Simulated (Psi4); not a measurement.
# A workflow on AlNH3OF (SMILES [NH2][Al]([OH])[F])

Wanted: a series of 15 runs (TPSSh-D3(BJ)/def2-SVP, UTPSSh-D3(BJ)/def2-SVP) of AlFH3NO and its partners. 

The results are computed with Psi4 1.11.

## 1. The structure to begin with

The species is AlNH3OF (7 atoms), meant as a singlet with charge 0. As SMILES, `[NH2][Al]([OH])[F]`. Geometry: relaxed at PBE0-D4/def2-TZVP. This is one conformer, not always the lowest.

Bond lengths: N1–Al2 1.755 Å, Al2–O3 1.685 Å, Al2–F4 1.644 Å, N1–H5 1.006 Å, N1–H6 1.006 Å, O3–H7 0.954 Å. Angles: N1–Al2–O3 124.9°, N1–Al2–F4 118.1°, O3–Al2–F4 117.0°, Al2–N1–H5 123.7°, Al2–N1–H6 125.7°, Al2–O3–H7 124.9°, H5–N1–H6 110.6°.

## 2. A single-point energy at TPSSh-D3(BJ)/def2-SVP (density fitting) (run 1)

Input file alfh3no.py:

```python
import psi4

psi4.set_memory('1600 MB')
psi4.set_num_threads(1)
psi4.set_output_file('alfh3no.out', False)

molecule = psi4.geometry("""
N     -1.07676595     1.75139817    -1.00306663
Al    -0.25190049    -1.19052746     0.28686043
O      2.58590123    -1.89766297     1.54768570
F     -2.39163738    -3.44326997     0.27684488
H     -2.78394453     2.13576847    -1.74818564
H      0.05593589     3.27357257    -1.10870232
H      3.97825144    -0.75778018     1.66201413
units au
symmetry c1
""")

psi4.set_options({
    'basis': 'def2-SVP',
    'reference': 'rks',
})

energy_value, wavefunction = psi4.energy('tpssh-d3(bj)', molecule=molecule, return_wfn=True)
print('E =', round(energy_value, 9))
```

The run is started by

```
python alfh3no.py
```

alfh3no.out (excerpt; [...] marks lines left out):

```text
[...]
  Running in c1 symmetry.
[...]
  Nuclear repulsion =  160.681135616105109
[...]
  Multiplicity = 1
[...]
  Nalpha       = 20
  Nbeta        = 20
[...]
    Number of basis functions: 75
[...]
   @DF-RKS iter   1:  -473.44946183213278   -3.14849e-01   1.52227e-02 ADIIS/DIIS
[...]
   @DF-RKS iter   9:  -473.96603016284087   -1.21832e-08   1.75492e-07 DIIS
[...]
    Orbital Energies [Eh]
    ---------------------
    Doubly Occupied:
       1A    -55.901865     2A    -24.549345     3A    -19.041040
       4A    -14.233995     5A     -4.077560     6A     -2.627706
       7A     -2.623322     8A     -2.621629     9A     -1.074634
      10A     -0.931569    11A     -0.796309    12A     -0.481523
      13A     -0.461202    14A     -0.415971    15A     -0.383334
      16A     -0.360624    17A     -0.350064    18A     -0.307958
      19A     -0.296835    20A     -0.241674
[...]
  @DF-RKS Final Energy:  -473.96603016284087
   => Energetics <=
    Nuclear Repulsion Energy =            160.6811356161051094
    One-Electron Energy =                -977.3818512486263899
    Two-Electron Energy =                 384.2517423142404596
    DFT Exchange-Correlation Energy =     -41.5130862316427525
    Empirical Dispersion Energy =          -0.0039706129173564
    VV10 Nonlocal Energy =                  0.0000000000000000
    Total Energy =                       -473.9660301628408661
[...]
 Multipole Moments:
 ------------------------------------------------------------------------------------
     Multipole            Electronic (a.u.)      Nuclear  (a.u.)        Total (a.u.)
 ------------------------------------------------------------------------------------
 L = 1.  Multiply by 2.5417464519 to convert [e a0] to [Debye]
 Dipole X            :         -1.6373289            2.1020419            0.4647130
 Dipole Y            :         -3.9612683            5.2268855            1.2656172
 Dipole Z            :          0.7476501           -1.0084989           -0.2608488
 Magnitude           :                                                    1.3732396
[...]
```

Standard output:

```text
E = -473.966030163
```

Wall time 11 s (1 thread of Intel Xeon Platinum 8375C at 2.90GHz (Ice Lake), shared host); peak memory 0.85 GiB.

## 3. The distorted shape: a single-point energy at TPSSh-D3(BJ)/def2-SVP (density fitting) (run 2)

Input file alfh3no.xyz:

```xyz
7
AlFH3NO
N     -0.459265     1.017292    -0.521724
Al    -0.022765    -0.539508     0.160876
O      1.478935    -0.913708     0.828076
F     -1.155065    -1.731608     0.155576
H     -1.362665     1.220692    -0.916024
H      0.140135     1.822792    -0.577624
H      2.105200    -0.401000     0.879500
```

Input file run.py:

```python
import psi4

psi4.set_memory(1600000000)
psi4.set_num_threads(1)
psi4.core.set_output_file('output.dat', False)

with open('alfh3no.xyz') as f:
    atoms = ''.join(f.readlines()[2:])
geom = psi4.geometry('0 1\n' + atoms + 'symmetry c1')

E = psi4.energy("tpssh-d3(bj)/def2-SVP", molecule=geom)
print('E =', round(E, 9))
```

The run is started by

```
python run.py
```

output.dat (excerpt; [...] marks lines left out):

```text
[...]
  Running in c1 symmetry.
[...]
  Nuclear repulsion =  161.681802231359711
[...]
  Multiplicity = 1
[...]
  Nalpha       = 20
  Nbeta        = 20
[...]
    Number of basis functions: 75
[...]
   @DF-RKS iter   1:  -473.40237090353520   -2.40524e-01   1.55294e-02 ADIIS/DIIS
[...]
   @DF-RKS iter   9:  -473.93341153301509   -2.15907e-08   2.23511e-07 DIIS
[...]
    Orbital Energies [Eh]
    ---------------------
    Doubly Occupied:
       1A    -55.903713     2A    -24.550209     3A    -19.029005
       4A    -14.235455     5A     -4.079411     6A     -2.629604
       7A     -2.625227     8A     -2.623382     9A     -1.075536
      10A     -0.972711    11A     -0.797721    12A     -0.504287
      13A     -0.462465    14A     -0.418214    15A     -0.384675
      16A     -0.361599    17A     -0.351085    18A     -0.313351
      19A     -0.302400    20A     -0.243266
[...]
  @DF-RKS Final Energy:  -473.93341153301509
   => Energetics <=
    Nuclear Repulsion Energy =            161.6818022313597112
    One-Electron Energy =                -979.0993125724986612
    Two-Electron Energy =                 385.0723648157376715
    DFT Exchange-Correlation Energy =     -41.5842815253062952
    Empirical Dispersion Energy =          -0.0039844823075180
    VV10 Nonlocal Energy =                  0.0000000000000000
    Total Energy =                       -473.9334115330150894
[...]
 Multipole Moments:
 ------------------------------------------------------------------------------------
     Multipole            Electronic (a.u.)      Nuclear  (a.u.)        Total (a.u.)
 ------------------------------------------------------------------------------------
 L = 1.  Multiply by 2.5417464519 to convert [e a0] to [Debye]
 Dipole X            :         -1.5978518            1.9997492            0.4018974
 Dipole Y            :         -3.9018071            5.1431413            1.2413342
 Dipole Z            :          0.7417013           -1.0168981           -0.2751969
 Magnitude           :                                                    1.3334787
[...]
```

On the terminal:

```text
E = -473.933411533
```

It took 11 s on 1 thread of Intel Xeon Platinum 8375C at 2.90GHz (Ice Lake), shared host; peak memory 0.86 GiB.

Runs 3 to 9 aren't shown in full; the table further down has their settings and results.

## 4. The distorted shape: the energy at TPSSh-D3(BJ)/def2-SVP (density fitting) (run 10)

Input file job.dat:

```
memory 1600 MB

molecule geom {
  N     -1.453952     0.202966    -0.603399
  Al    -1.017452    -1.353834     0.079201
  O      0.484248    -1.728034     0.746401
  F     -2.149752    -2.545934     0.073901
  H     -2.357352     0.406366    -0.997699
  H     -0.854552     1.008466    -0.659299
  H      2.105200    -0.401000     0.879500
  symmetry c1
}

set basis def2-SVP

result, w = energy('tpssh-d3bj2b', return_wfn=True)
print_variables()
```

The run is started by

```
psi4 -i job.dat -o job.out -n 1
```

job.out (excerpt; [...] marks lines left out):

```text
[...]
  Running in c1 symmetry.
[...]
  Nuclear repulsion =  156.906278730285294
[...]
  Multiplicity = 1
[...]
  Nalpha       = 20
  Nbeta        = 20
[...]
    Number of basis functions: 75
[...]
   @DF-RKS iter   1:  -472.98958672477193   -1.42062e-01   1.66801e-02 DIIS/ADIIS
[...]
   @DF-RKS iter  13:  -473.76453779278108   -1.99598e-08   5.27806e-07 DIIS
[...]
    Orbital Energies [Eh]
    ---------------------
    Doubly Occupied:
       1A    -55.899279     2A    -24.556306     3A    -19.074777
       4A    -14.230985     5A     -4.076347     6A     -2.626109
       7A     -2.622035     8A     -2.620662     9A     -1.080653
      10A     -0.869731    11A     -0.793185    12A     -0.458386
      13A     -0.427621    14A     -0.386307    15A     -0.365908
      16A     -0.363830    17A     -0.338212    18A     -0.298772
      19A     -0.288343    20A     -0.238504
[...]
  @DF-RKS Final Energy:  -473.76453779278108
   => Energetics <=
    Nuclear Repulsion Energy =            156.9062787302852939
    One-Electron Energy =                -969.8895268586462635
    Two-Electron Energy =                 380.5339853602451967
    DFT Exchange-Correlation Energy =     -41.3110841152487467
    Empirical Dispersion Energy =          -0.0041909094166051
    VV10 Nonlocal Energy =                  0.0000000000000000
    Total Energy =                       -473.7645377927810841
[...]
 Multipole Moments:
 ------------------------------------------------------------------------------------
     Multipole            Electronic (a.u.)      Nuclear  (a.u.)        Total (a.u.)
 ------------------------------------------------------------------------------------
 L = 1.  Multiply by 2.5417464519 to convert [e a0] to [Debye]
 Dipole X            :         -2.4161294            2.9202651            0.5041357
 Dipole Y            :         -4.6017811            5.8967452            1.2949641
 Dipole Z            :          0.6845688           -0.9413134           -0.2567445
 Magnitude           :                                                    1.4131534
[...]
```

It took 14 s on 1 thread of Intel Xeon Platinum 8375C at 2.90GHz (Ice Lake), shared host; peak memory 0.84 GiB.

Runs 11 to 14 aren't shown in full; the table further down has their settings and results.

(Part 1 of 2 ends here.)
